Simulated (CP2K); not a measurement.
**CH6BrGeP (SMILES [CH3][GeH]([PH2])[Br]): GFN1-xTB**

What is the energy difference between two shapes of CH6BrGeP at GFN1-xTB? 

Program for the calculation: CP2K 2026.2.

4 further runs of the same task are left out: 2 that didn't finish, 2 set aside as unsound or not needed.

## 1. The molecule

CH6BrGeP: 10 atoms, total charge 0, spin state singlet. As SMILES, `[CH3][GeH]([PH2])[Br]`. The shape comes from GFN2-xTB, which is rough for such elements, and wasn't checked as a minimum. This is one conformer, not always the lowest.

Bond lengths: C1–Ge2 1.998 Å, Ge2–P3 2.326 Å, Ge2–Br4 2.310 Å, C1–H5 1.088 Å, C1–H6 1.086 Å, C1–H7 1.086 Å, Ge2–H8 1.537 Å, P3–H9 1.389 Å, P3–H10 1.390 Å. Some angles: C1–Ge2–P3 118.4°, C1–Ge2–Br4 105.2°, P3–Ge2–Br4 108.6°, C1–Ge2–H8 109.6°, P3–Ge2–H8 111.6°, Br4–Ge2–H8 102.0°, Ge2–C1–H5 110.3°, Ge2–C1–H6 110.4°, Ge2–C1–H7 110.3°, Ge2–P3–H9 91.3°.

## 2. Energy and gradient at GFN1-xTB

molecule.inp

```
&GLOBAL
  PROJECT_NAME molecule
  RUN_TYPE ENERGY_FORCE
  PRINT_LEVEL MEDIUM
&END
&FORCE_EVAL
  METHOD QUICKSTEP
  &DFT
    CHARGE 0
    MULTIPLICITY 1
    &QS
      METHOD XTB
      EPS_DEFAULT 1.0E-10
      &XTB
        GFN_TYPE 1
        CHECK_ATOMIC_CHARGES F
      &END
    &END
    &POISSON
      PERIODIC NONE
      POISSON_SOLVER ANALYTIC
    &END
    &SCF
      SCF_GUESS ATOMIC
      EPS_SCF 1.0E-07
      MAX_SCF 40
      &OT ON
        MINIMIZER CG
        PRECONDITIONER FULL_SINGLE_INVERSE
        LINESEARCH 3PNT
      &END
      &OUTER_SCF
        EPS_SCF 1.0E-07
        MAX_SCF 10
      &END
    &END
    &PRINT
      &MOMENTS
        PERIODIC F
        REFERENCE COM
        MAX_MOMENT 1
      &END
      &MO_CUBES
        NLUMO 5
        NHOMO -1
        WRITE_CUBE F
      &END
      &HIRSHFELD OFF
      &END
    &END
  &END
  &SUBSYS
    &CELL
      ABC [angstrom] 14.4 13.5 13.9
      PERIODIC NONE
    &END
    &COORD
      C      6.027885     7.823820     7.207895
      Ge     6.758705     5.964500     7.161495
      P      8.974185     5.631890     7.788605
      Br     6.498735     5.264820     4.975805
      H      6.626415     8.481500     6.580455
      H      6.038075     8.209360     8.223375
      H      5.006215     7.836270     6.841065
      H      5.809275     5.018500     7.913935
      H      8.802865     6.412520     8.924195
      H      9.393785     6.720010     7.031725
    &END
  &END
  &PRINT
    &FORCES ON
    &END
  &END
&END
```

The run is started by

```bash
$ OMP_NUM_THREADS=1 cp2k.psmp -i molecule.inp -o molecule.out
```

What it wrote:

```text
CP2K| version string:                                       CP2K version 2026.2
[...]
 GLOBAL| Method name                                                        CP2K
[...]
 GLOBAL| Run type                                                   ENERGY_FORCE
[...]
                             - Atoms:                                         10
[...]
                             - Spherical basis functions:                     43
[...]
 Number of electrons:                                                         26
[...]
     1 OT CG       0.64E-01    0.0     0.20755051       -13.4221445796 -1.34E+01
[...]
    31 OT CG       0.37E-01    0.0     0.00000009       -13.5987625021 -4.76E-13
  *** SCF run converged in    31 steps ***
[...]
 TB_DIPOLE| Moment [Debye]          0.95812157       0.60711395       0.72518173
 TB_DIPOLE| Derivative [a.u.]       0.00000000       0.00000000       0.00000000
[...]
 ENERGY| Total FORCE_EVAL ( QS ) energy [hartree]            -13.598762502147210
 FORCES| Atomic forces [hartree/bohr]
 FORCES|   Atom     x               y               z               |f|
 FORCES|      1  5.21616460E-03 -1.15001319E-02  1.34194687E-03   1.26989066E-02
 FORCES|      2 -4.57468827E-03 -4.77287989E-03  1.62662254E-02   1.75584237E-02
 FORCES|      3 -1.52965920E-02  1.81933590E-03 -3.80401830E-03   1.58671442E-02
 FORCES|      4  1.17205545E-03 -2.22262827E-03 -1.00629329E-02   1.03719047E-02
 FORCES|      5  8.47055799E-04  3.24205850E-04 -3.19344128E-04   9.61557919E-04
 FORCES|      6 -4.35731925E-04  1.93676426E-03  7.25380103E-04   2.11355019E-03
 FORCES|      7 -1.38844423E-03  9.78078329E-04 -3.32436783E-04   1.73058626E-03
 FORCES|      8  9.93295766E-03  1.09641785E-02 -5.21538699E-03   1.56868455E-02
 FORCES|      9  3.30616384E-03  7.42834746E-04  2.08320730E-03   3.97772240E-03
 FORCES|     10  1.22105909E-03  1.73024243E-03 -6.82640627E-04   2.22502189E-03
 FORCES| Sum     4.64038530E-17 -1.84531210E-16  2.54679090E-16
 FORCES| Total atomic force                                       3.17909616E-16
[...]
```

Wall time 1.8 s (1 thread of Intel Xeon Platinum 8488C (Sapphire Rapids), shared host); peak memory 0.2 GiB.

## 3. The distorted shape

qs.inp

```
&FORCE_EVAL
   METHOD QUICKSTEP
   &DFT
      CHARGE 0
      MULTIPLICITY 1
      &QS
         METHOD XTB
         EPS_DEFAULT 1.0E-10
         &XTB
            GFN_TYPE 1
            CHECK_ATOMIC_CHARGES F
         &END XTB
      &END QS
      &POISSON
         PERIODIC NONE
         POISSON_SOLVER ANALYTIC
      &END POISSON
      &SCF
         SCF_GUESS ATOMIC
         EPS_SCF 1.0E-07
         MAX_SCF 50
         &OT ON
            MINIMIZER DIIS
            PRECONDITIONER FULL_ALL
         &END OT
         &OUTER_SCF
            EPS_SCF 1.0E-07
            MAX_SCF 8
         &END OUTER_SCF
      &END SCF
      &PRINT
         &MOMENTS
            PERIODIC F
            REFERENCE COM
            MAX_MOMENT 1
         &END MOMENTS
         &MO_CUBES
            NLUMO 5
            NHOMO -1
            WRITE_CUBE F
         &END MO_CUBES
         &HIRSHFELD OFF
         &END HIRSHFELD
      &END PRINT
   &END DFT
   &SUBSYS
      &CELL
         ABC [angstrom] 14.4 13.5 13.9
         PERIODIC NONE
      &END CELL
      &COORD
         C      5.993923     7.819712     7.219995
         Ge     6.759641     5.971192     7.169079
         P      9.006435     5.628604     7.801775
         Br     6.483522     5.241122     4.988070
         H      6.596987     8.496336     6.588671
         H      6.046188     8.160922     8.228702
         H      4.988592     7.829760     6.858956
         H      5.791849     5.003664     7.913894
         H      8.780236     6.417760     8.911930
         H      9.411408     6.731586     7.073821
      &END COORD
   &END SUBSYS
   &PRINT
      &FORCES ON
      &END FORCES
   &END PRINT
&END FORCE_EVAL

&GLOBAL
   PROJECT qs
   RUN_TYPE ENERGY_FORCE
   PRINT_LEVEL MEDIUM
&END GLOBAL
```

The run is started by

```bash
$ OMP_NUM_THREADS=1 cp2k.psmp -i qs.inp > qs.out 2>&1
```

What it wrote:

```text
CP2K| version string:                                       CP2K version 2026.2
[...]
 GLOBAL| Method name                                                        CP2K
[...]
 GLOBAL| Run type                                                   ENERGY_FORCE
[...]
                             - Atoms:                                         10
[...]
                             - Spherical basis functions:                     43
[...]
 Number of electrons:                                                         26
[...]
     1 OT DIIS     0.15E+00    0.0     0.22197959       -13.4189888751 -1.34E+01
[...]
    14 OT DIIS     0.15E+00    0.0     0.00000007       -13.5951443358 -5.54E-13
  *** SCF run converged in    14 steps ***
[...]
 TB_DIPOLE| Moment [Debye]          0.99509394       0.67432160       0.75695550
 TB_DIPOLE| Derivative [a.u.]       0.00000000       0.00000000       0.00000000
[...]
 ENERGY| Total FORCE_EVAL ( QS ) energy [hartree]            -13.595144335824832
 FORCES| Atomic forces [hartree/bohr]
 FORCES|   Atom     x               y               z               |f|
 FORCES|      1  2.45123112E-02 -1.19526792E-02 -1.23280404E-02   2.99282562E-02
 FORCES|      2 -4.05144578E-03 -1.07059487E-02  1.51333649E-02   1.89749910E-02
 FORCES|      3 -2.33354879E-02  1.51539756E-03 -5.28019776E-03   2.39733584E-02
 FORCES|      4  1.52412852E-03 -1.49145933E-03 -9.29118521E-03   9.53276147E-03
 FORCES|      5 -4.20340192E-03 -5.22147391E-03  4.84632956E-03   8.27159523E-03
 FORCES|      6 -2.67347174E-03  8.25885829E-03  1.26251069E-02   1.53215377E-02
 FORCES|      7 -1.17715928E-02  9.09387807E-04 -2.27680823E-03   1.20241939E-02
 FORCES|      8  1.35615649E-02  1.40169783E-02 -6.12554977E-03   2.04429471E-02
 FORCES|      9  4.02559167E-03  1.23444028E-03  6.58168859E-03   7.81331273E-03
 FORCES|     10  2.41180381E-03  3.43649895E-03 -3.88470856E-03   5.71990238E-03
 FORCES| Sum    -2.10768902E-16  5.37764278E-17 -1.07119175E-16
 FORCES| Total atomic force                                       2.42466393E-16
[...]
```

It took 2 s on 1 thread of Intel Xeon Platinum 8488C (Sapphire Rapids), shared host; peak memory 0.2 GiB.

## 4. Outcome

At GFN1-xTB:

| quantity | value |
| --- | --- |
| first shape: total energy | -13.59876 Eh |
| first shape: dipole moment (from atomic charges alone) | 1.35 D |
| first shape: HOMO energy | -11.14 eV |
| first shape: dispersion energy | -11.03 kJ/mol |
| first shape: largest force on an atom | 0.903 eV/Å |
| distorted shape: total energy | -13.59514 Eh |
| distorted shape: dipole moment (from atomic charges alone) | 1.42 D |
| distorted shape: HOMO energy | -11.15 eV |
| distorted shape: dispersion energy | -10.99 kJ/mol |
| distorted shape: largest force on an atom | 1.539 eV/Å |
| energy change with the atoms displaced | 0.098 eV |

**Reading.** With the atoms displaced the energy rises by 0.10 eV (2.3 kcal/mol). The first shape isn't relaxed at this level, so the change isn't measured from a minimum. The largest force (first shape) is 0.90 eV/Å: the shape isn't a stationary point for this species at this level. The dipole (first shape) comes from point charges on the atoms alone, without atomic dipoles, so it is partial. The dipole (distorted shape) comes from point charges on the atoms alone, without atomic dipoles, so it is partial.
